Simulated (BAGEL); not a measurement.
# singlet C2H6BFN+: a chain of runs

Wanted: the energy (singlet C2H6BFN+, HF/cc-pVDZ), then the energy (doublet C2H6BFN, NEVPT2(3,3)/cc-pVDZ) of C2H6BFN. 

The results are computed with BAGEL 1.2.2.

2 further runs of the same task are left out: 2 set aside as unsound or not needed.

## Step 1: Starting point

C2H6BFN+ has 11 atoms, charge +1, and is taken as a singlet. SMILES of the parent species: `[CH2]N(C)BF`. Geometry: relaxed at PBE0-D4/def2-TZVP. This is one conformer, not always the lowest. That shape belongs to the parent species and isn't relaxed for this state.

Bond lengths: C1–N2 1.375 Å, N2–C3 1.453 Å, N2–B4 1.409 Å, B4–F5 1.337 Å, C1–H6 1.078 Å, C1–H7 1.079 Å, C3–H8 1.088 Å, C3–H9 1.093 Å, C3–H10 1.093 Å, B4–H11 1.194 Å. Some angles: C1–N2–C3 116.2°, C1–N2–B4 122.1°, C3–N2–B4 121.7°, N2–B4–F5 119.5°, N2–C1–H6 118.7°, N2–C1–H7 119.1°, N2–C3–H8 109.9°, N2–C3–H9 110.3°, N2–C3–H10 110.3°, N2–B4–H11 121.0°.

## Step 2: The energy at HF/cc-pVDZ (density fitting with svp-jkfit) (run 1)

job.json

```json
{ "bagel" : [

{
  "title" : "molecule",
  "basis" : "cc-pvdz.json",
  "df_basis" : "svp-jkfit",
  "angstrom" : "true",
  "geometry" : [
    { "atom" : "C", "xyz" : [       0.701617,      -0.104716,       1.290604 ] },
    { "atom" : "N", "xyz" : [       0.130917,      -0.117016,       0.039404 ] },
    { "atom" : "C", "xyz" : [      -0.917483,       0.860884,      -0.196896 ] },
    { "atom" : "B", "xyz" : [       0.535317,      -1.024316,      -0.960296 ] },
    { "atom" : "F", "xyz" : [      -0.055283,      -0.989516,      -2.159596 ] },
    { "atom" : "H", "xyz" : [       1.484117,      -0.813116,       1.510604 ] },
    { "atom" : "H", "xyz" : [       0.353517,       0.610284,       2.019604 ] },
    { "atom" : "H", "xyz" : [      -1.295083,       0.759784,      -1.211796 ] },
    { "atom" : "H", "xyz" : [      -1.741983,       0.709984,       0.505004 ] },
    { "atom" : "H", "xyz" : [      -0.528583,       1.873784,      -0.062396 ] },
    { "atom" : "H", "xyz" : [       1.398600,      -1.823200,      -0.753800 ] }
  ]
},

{ "title" : "hf", "charge" : 1 },

{ "title" : "print", "file" : "orbitals.molden", "orbitals" : "true" }

]}
```

The basis set cc-pVDZ is read from a file made from the Basis Set Exchange's data (not shown).

On the command line:

```bash
$ BAGEL_NUM_THREADS=1 BAGEL job.json > job.out
```

What it wrote:

```text
* using 1 threads per process

  ===============================================================
  ===============================================================

  *** Geometry ***

  { "atom" : "C", "xyz" : [      1.325864,     -0.197885,      2.438888 ] },
  { "atom" : "N", "xyz" : [      0.247397,     -0.221128,      0.074463 ] },
  { "atom" : "C", "xyz" : [     -1.733792,      1.626835,     -0.372080 ] },
  { "atom" : "B", "xyz" : [      1.011603,     -1.935677,     -1.814696 ] },
  { "atom" : "F", "xyz" : [     -0.104470,     -1.869914,     -4.081045 ] },
  { "atom" : "H", "xyz" : [      2.804575,     -1.536567,      2.854628 ] },
  { "atom" : "H", "xyz" : [      0.668050,      1.153270,      3.816498 ] },
  { "atom" : "H", "xyz" : [     -2.447352,      1.435784,     -2.289963 ] },
  { "atom" : "H", "xyz" : [     -3.291871,      1.341675,      0.954319 ] },
  { "atom" : "H", "xyz" : [     -0.998877,      3.540939,     -0.117911 ] },
  { "atom" : "H", "xyz" : [      2.642971,     -3.445349,     -1.424476 ] },

  Number of auxiliary basis functions:      487

  Since a DF basis is specified, we compute 2- and 3-index integrals:
    o Being stored without compression. Storage requirement is 0.039 GB

  Number of basis functions:      100
  Number of electrons      :       39

    * METHOD: MOLECULE                             0.24

  *** RHF ***

  === Nuclear Repulsion ===
   166.4326143634

      * DIIS with orbital gradients will be used.

  === RHF iteration (cc-pvdz.json) ===
      0       -257.41763227          0.01350504           0.06
      1       -257.56741844          0.00792707           0.06
      2       -257.61924245          0.00160426           0.06
      3       -257.62203217          0.00025541           0.06
      4       -257.62208691          0.00010631           0.06
      5       -257.62209656          0.00002858           0.06
      6       -257.62209775          0.00001521           0.06
      7       -257.62209810          0.00000504           0.06
      8       -257.62209816          0.00000179           0.06
      9       -257.62209817          0.00000072           0.07
     10       -257.62209817          0.00000033           0.06
     11       -257.62209817          0.00000012           0.06
     12       -257.62209817          0.00000003           0.06
     13       -257.62209817          0.00000001           0.06
     14       -257.62209817          0.00000000           0.06
    * SCF iteration converged.

    * Permanent dipole moment:
           (   -0.563787,    -0.583559,    -2.416866) a.u.

    * METHOD: HF                                   1.07

    * METHOD: PRINT                                0.02

  ===============================================================
```

It took 1.6 s on 1 thread of Arm Neoverse V2, shared host; peak memory 0.14 GiB.

## Step 3: Doublet neutral C2H6BFN: a single-point energy at NEVPT2(3,3)/cc-pVDZ (density fitting with svp-jkfit) (run 2)

job.json

```json
{ "bagel": [

{
  "title": "molecule",
  "basis": "cc-pvdz.json",
  "df_basis": "svp-jkfit",
  "angstrom": true,
  "geometry": [
    { "atom": "C", "xyz": [       0.701617,      -0.104716,       1.290604 ] },
    { "atom": "N", "xyz": [       0.130917,      -0.117016,       0.039404 ] },
    { "atom": "C", "xyz": [      -0.917483,       0.860884,      -0.196896 ] },
    { "atom": "B", "xyz": [       0.535317,      -1.024316,      -0.960296 ] },
    { "atom": "F", "xyz": [      -0.055283,      -0.989516,      -2.159596 ] },
    { "atom": "H", "xyz": [       1.484117,      -0.813116,       1.510604 ] },
    { "atom": "H", "xyz": [       0.353517,       0.610284,       2.019604 ] },
    { "atom": "H", "xyz": [      -1.295083,       0.759784,      -1.211796 ] },
    { "atom": "H", "xyz": [      -1.741983,       0.709984,       0.505004 ] },
    { "atom": "H", "xyz": [      -0.528583,       1.873784,      -0.062396 ] },
    { "atom": "H", "xyz": [       1.398600,      -1.823200,      -0.753800 ] }
  ]
},

{
  "title": "hf",
  "charge": 1
},

{
  "title": "casscf",
  "nstate": 1,
  "nact": 3,
  "nclosed": 18,
  "nspin": 1,
  "active": [18, 20, 31],
  "maxiter": 200,
  "natocc": true
},

{
  "title": "nevpt2",
  "nstate": 1,
  "nact": 3,
  "nclosed": 18,
  "nspin": 1,
  "active": [18, 20, 31],
  "maxiter": 200,
  "natocc": true,
  "ncore": 5
},

{
  "title": "print",
  "file": "orbitals.molden",
  "orbitals": true
}

]}
```

The basis set cc-pVDZ is read from a file made from the Basis Set Exchange's data (not shown).

On the command line:

```bash
$ BAGEL_NUM_THREADS=1 BAGEL job.json > job.out
```

What it wrote:

```text
* using 1 threads per process

  ===============================================================
  ===============================================================

  *** Geometry ***

  { "atom" : "C", "xyz" : [      1.325864,     -0.197885,      2.438888 ] },
  { "atom" : "N", "xyz" : [      0.247397,     -0.221128,      0.074463 ] },
  { "atom" : "C", "xyz" : [     -1.733792,      1.626835,     -0.372080 ] },
  { "atom" : "B", "xyz" : [      1.011603,     -1.935677,     -1.814696 ] },
  { "atom" : "F", "xyz" : [     -0.104470,     -1.869914,     -4.081045 ] },
  { "atom" : "H", "xyz" : [      2.804575,     -1.536567,      2.854628 ] },
  { "atom" : "H", "xyz" : [      0.668050,      1.153270,      3.816498 ] },
  { "atom" : "H", "xyz" : [     -2.447352,      1.435784,     -2.289963 ] },
  { "atom" : "H", "xyz" : [     -3.291871,      1.341675,      0.954319 ] },
  { "atom" : "H", "xyz" : [     -0.998877,      3.540939,     -0.117911 ] },
  { "atom" : "H", "xyz" : [      2.642971,     -3.445349,     -1.424476 ] },

  Number of auxiliary basis functions:      487

  Since a DF basis is specified, we compute 2- and 3-index integrals:
    o Being stored without compression. Storage requirement is 0.039 GB

  Number of basis functions:      100
  Number of electrons      :       39

    * METHOD: MOLECULE                             0.24

  *** RHF ***

  === Nuclear Repulsion ===
   166.4326143634

      * DIIS with orbital gradients will be used.

  === RHF iteration (cc-pvdz.json) ===
      0       -257.41763227          0.01350504           0.06
      1       -257.56741844          0.00792707           0.06
      2       -257.61924245          0.00160426           0.06
      3       -257.62203217          0.00025541           0.06
      4       -257.62208691          0.00010631           0.06
      5       -257.62209656          0.00002858           0.06
      6       -257.62209775          0.00001521           0.06
      7       -257.62209810          0.00000504           0.06
      8       -257.62209816          0.00000179           0.07
      9       -257.62209817          0.00000072           0.07
     10       -257.62209817          0.00000033           0.07
     11       -257.62209817          0.00000012           0.07
     12       -257.62209817          0.00000003           0.07
     13       -257.62209817          0.00000001           0.07
     14       -257.62209817          0.00000000           0.07
    * SCF iteration converged.

    * Permanent dipole moment:
           (   -0.563787,    -0.583559,    -2.416866) a.u.

    * METHOD: HF                                   1.13

  ---------------------------
      CASSCF calculation
  ---------------------------

    ==== Active orbitals : =====
         Orbital 18
         Orbital 20
         Orbital 31
    ============================

    * nstate   :      1
    * nclosed  :     18
    * nact     :      3
    * nvirt    :     79
  === CASSCF iteration (cc-pvdz.json) ===

    * Using the second-order algorithm

      0  0      -257.80998004     1.62e-02      0.03

      1  0      -257.85817461     1.08e-03      0.41

      2  0      -257.85940741     1.41e-04      0.44

      3  0      -257.87048526     6.59e-04      0.34

      4  0      -257.87170754     1.13e-04      0.40

      5  0      -257.87171959     1.99e-05      0.42

      6  0      -257.87171978     3.87e-06      0.41

      7  0      -257.87171979     7.59e-07      0.41

      8  0      -257.87171979     1.48e-07      0.41

      9  0      -257.87171979     2.87e-08      0.37

     10  0      -257.87171979     5.54e-09      0.35

    * Second-order optimization converged. *

     guess   0:   closed 1..                  open .1.

  === FCI iteration ===

      0  0      -257.85831001     4.99e-02      0.00
      1  0      -257.87171503     7.12e-04      0.00
      2  0      -257.87171978     3.07e-05      0.00
      3  0      -257.87171979     3.63e-08      0.00
      4  0      -257.87171979     1.64e-09      0.00
      5  0 *    -257.87171979     6.64e-12      0.00

     * ci vector, state   0, <S^2> = 0.7500
       2a.    -0.9960104518
       .a2    -0.0892054345

    * METHOD: CASSCF                               4.16

    * freezing 5 orbitals

  === DF-NEVPT2 calculation ===

    * 3-index integral transformation done
    * assembly done

      NEVPT2 correlation energy:   -0.6875437277      0.33

          (+0)     -0.5909718277
          (+0)'    -0.0128782042
          (+1)     -0.0211729725
          (+1)'    -0.0001569289
          (+2)     -0.0001176361
          (-1)     -0.0504389070
          (-1)'    -0.0003416593
          (-2)     -0.0114655919

      NEVPT2 total energy:       -258.5592635164

    * METHOD: NEVPT2                               0.48

    * METHOD: PRINT                                0.02

  ===============================================================
```

Run time: 6.3 s. Hardware: 1 thread of Arm Neoverse V2, shared host; peak memory 0.14 GiB.

## Step 4: Summary of results

| quantity | value |
| --- | --- |
| run 1, HF/cc-pVDZ: total energy | -257.62210 Eh |
| run 1, HF/cc-pVDZ: HOMO energy | -18.74 eV |
| run 1, HF/cc-pVDZ: LUMO energy | -5.11 eV |
| run 1, HF/cc-pVDZ: HOMO–LUMO gap | 13.63 eV |
| doublet neutral C2H6BFN: total energy | -258.55926 Eh |
